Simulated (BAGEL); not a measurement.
# SiNH3Cl2 (SMILES N[SiH](Cl)Cl) at HF/STO-3G (density fitting with qzvpp-jkfit)

What is the vertical ionisation energy of SiNH3Cl2 at HF/STO-3G (density fitting with qzvpp-jkfit)? 

The calculation is run with BAGEL 1.2.2.

6 further runs of the same task are left out: 6 that didn't finish.

## (1) Starting point

The species is SiNH3Cl2 (7 atoms), meant as a singlet with charge 0. SMILES: `N[SiH](Cl)Cl`. Geometry: relaxed at PBE0-D4/def2-TZVP. This is one conformer, not always the lowest.

Bond lengths: N1–Si2 1.692 Å, Si2–Cl3 2.041 Å, Si2–Cl4 2.056 Å, N1–H5 1.007 Å, N1–H6 1.008 Å, Si2–H7 1.472 Å. Angles: N1–Si2–Cl3 107.5°, N1–Si2–Cl4 115.1°, Cl3–Si2–Cl4 107.0°, N1–Si2–H7 110.1°, Cl3–Si2–H7 110.9°, Cl4–Si2–H7 106.3°, Si2–N1–H5 120.6°, Si2–N1–H6 120.1°, H5–N1–H6 111.9°.

## (2) A single-point energy at HF/STO-3G (density fitting with qzvpp-jkfit)

Input file hf.json:

```json
{ "bagel" : [

{
  "title" : "molecule",
  "basis" : "sto-3g",
  "df_basis" : "qzvpp-jkfit",
  "angstrom" : true,
  "geometry" : [
    { "atom" : "N", "xyz" : [      -0.051800,       1.099600,      -0.066300 ] },
    { "atom" : "Si", "xyz" : [       0.221700,      -0.569500,      -0.034800 ] },
    { "atom" : "Cl", "xyz" : [       0.681000,      -1.079600,       1.887200 ] },
    { "atom" : "Cl", "xyz" : [      -1.383000,      -1.725700,      -0.595200 ] },
    { "atom" : "H", "xyz" : [      -0.591000,       1.544900,       0.658900 ] },
    { "atom" : "H", "xyz" : [      -0.138200,       1.580900,      -0.947500 ] },
    { "atom" : "H", "xyz" : [       1.322600,      -0.918600,      -0.947800 ] }
  ]
},

{
  "title" : "hf"
},

{
  "title" : "print",
  "file" : "orbitals.molden",
  "orbitals" : true
}

]}
```

The run is started by

```bash
$ BAGEL_NUM_THREADS=1 BAGEL hf.json > hf.out
```

What it wrote:

```text
* using 1 threads per process

  ===============================================================
  ===============================================================

  *** Geometry ***

  { "atom" : "N", "xyz" : [     -0.097888,      2.077943,     -0.125289 ] },
  { "atom" : "Si", "xyz" : [      0.418952,     -1.076199,     -0.065762 ] },
  { "atom" : "Cl", "xyz" : [      1.286903,     -2.040148,      3.566291 ] },
  { "atom" : "Cl", "xyz" : [     -2.613491,     -3.261100,     -1.124765 ] },
  { "atom" : "H", "xyz" : [     -1.116828,      2.919438,      1.245141 ] },
  { "atom" : "H", "xyz" : [     -0.261160,      2.987468,     -1.790516 ] },
  { "atom" : "H", "xyz" : [      2.499352,     -1.735902,     -1.791082 ] },

  Number of auxiliary basis functions:      515

  Since a DF basis is specified, we compute 2- and 3-index integrals:
    o Being stored without compression. Storage requirement is 0.005 GB

  Number of basis functions:       35
  Number of electrons      :       58

    * METHOD: MOLECULE                             0.20

  *** RHF ***

  === Nuclear Repulsion ===
   277.9557994470

      * DIIS with orbital gradients will be used.

  === RHF iteration (sto-3g) ===
      0      -1250.30309171          0.01096329           0.04
      1      -1250.37496803          0.00206750           0.04
      2      -1250.37740816          0.00050806           0.04
      3      -1250.37763110          0.00010384           0.04
      4      -1250.37764344          0.00002221           0.04
      5      -1250.37764409          0.00000513           0.04
      6      -1250.37764412          0.00000110           0.04
      7      -1250.37764412          0.00000022           0.04
      8      -1250.37764412          0.00000005           0.04
      9      -1250.37764412          0.00000001           0.04
     10      -1250.37764412          0.00000000           0.04
    * SCF iteration converged.

    * Permanent dipole moment:
           (   -0.262974,    -1.051092,     0.746520) a.u.

    * METHOD: HF                                   0.51

    * METHOD: PRINT                                0.00

  ===============================================================
```

It took 0.86 s on 1 thread of Arm Neoverse V2, shared host; peak memory 0.08 GiB.

## (3) The doublet cation at the same level

Input file job.json:

```json
{ "bagel": [

{
  "title": "molecule",
  "basis": "sto-3g",
  "df_basis": "qzvpp-jkfit",
  "angstrom": true,
  "geometry": [
    { "atom": "N", "xyz": [      -0.051800,       1.099600,      -0.066300 ] },
    { "atom": "Si", "xyz": [       0.221700,      -0.569500,      -0.034800 ] },
    { "atom": "Cl", "xyz": [       0.681000,      -1.079600,       1.887200 ] },
    { "atom": "Cl", "xyz": [      -1.383000,      -1.725700,      -0.595200 ] },
    { "atom": "H", "xyz": [      -0.591000,       1.544900,       0.658900 ] },
    { "atom": "H", "xyz": [      -0.138200,       1.580900,      -0.947500 ] },
    { "atom": "H", "xyz": [       1.322600,      -0.918600,      -0.947800 ] }
  ]
},

{ "title": "uhf", "charge": 1, "nopen": 1 },

{ "title": "print", "file": "orbitals.molden", "orbitals": true }

]}
```

The run is started by

```bash
$ BAGEL_NUM_THREADS=1 BAGEL job.json > job.out
```

What it wrote:

```text
* using 1 threads per process

  ===============================================================
  ===============================================================

  *** Geometry ***

  { "atom" : "N", "xyz" : [     -0.097888,      2.077943,     -0.125289 ] },
  { "atom" : "Si", "xyz" : [      0.418952,     -1.076199,     -0.065762 ] },
  { "atom" : "Cl", "xyz" : [      1.286903,     -2.040148,      3.566291 ] },
  { "atom" : "Cl", "xyz" : [     -2.613491,     -3.261100,     -1.124765 ] },
  { "atom" : "H", "xyz" : [     -1.116828,      2.919438,      1.245141 ] },
  { "atom" : "H", "xyz" : [     -0.261160,      2.987468,     -1.790516 ] },
  { "atom" : "H", "xyz" : [      2.499352,     -1.735902,     -1.791082 ] },

  Number of auxiliary basis functions:      515

  Since a DF basis is specified, we compute 2- and 3-index integrals:
    o Being stored without compression. Storage requirement is 0.005 GB

  Number of basis functions:       35
  Number of electrons      :       58

    * METHOD: MOLECULE                             0.19

  *** Open-shell HF ***

  === Nuclear Repulsion ===
   277.9557994470

      * DIIS with orbital gradients will be used.

  === UHF iteration (sto-3g) ===
      0      -1249.94568487          0.02987885           0.07
      1      -1250.09068557          0.00803501           0.07
      2      -1250.10006699          0.00215919           0.07
      3      -1250.10102187          0.00059620           0.07
      4      -1250.10129340          0.00007637           0.07
      5      -1250.10132145          0.00003017           0.07
      6      -1250.10132960          0.00001157           0.07
      7      -1250.10133112          0.00000430           0.07
      8      -1250.10133128          0.00000162           0.07
      9      -1250.10133129          0.00000077           0.07
     10      -1250.10133129          0.00000027           0.07
     11      -1250.10133129          0.00000010           0.07
     12      -1250.10133129          0.00000003           0.07
     13      -1250.10133129          0.00000001           0.07
     14      -1250.10133129          0.00000000           0.07
    * SCF iteration converged.

    * S^2 (UHF) is 0.7617

    * Permanent dipole moment:
           (   -0.318326,    -3.564707,     1.402623) a.u.

    * METHOD: UHF                                  1.17

    * METHOD: PRINT                                0.00

  ===============================================================
```

Run time: 1.5 s. Hardware: 1 thread of Arm Neoverse V2, shared host; peak memory 0.08 GiB.

## (4) Summary of results

At HF/STO-3G (density fitting with qzvpp-jkfit):

| quantity | value |
| --- | --- |
| singlet SiNH3Cl2: total energy | -1250.37764 Eh |
| singlet SiNH3Cl2: dipole moment | 3.34 D |
| singlet SiNH3Cl2: HOMO energy | -9.83 eV |
| singlet SiNH3Cl2: LUMO energy | 8.12 eV |
| singlet SiNH3Cl2: HOMO–LUMO gap | 17.96 eV |
| doublet cation: total energy | -1250.10133 Eh |
| doublet cation: ⟨S²⟩ | 0.762 |
| vertical ionisation energy (to the doublet cation) | 7.519 eV |

What this shows: Removing an electron at fixed nuclei costs 7.52 eV (725 kJ/mol). The negative HOMO energy of the first species, 9.83 eV, lies 2.31 eV above that difference. In a minimal basis such a difference can be off by several eV, whatever the method.
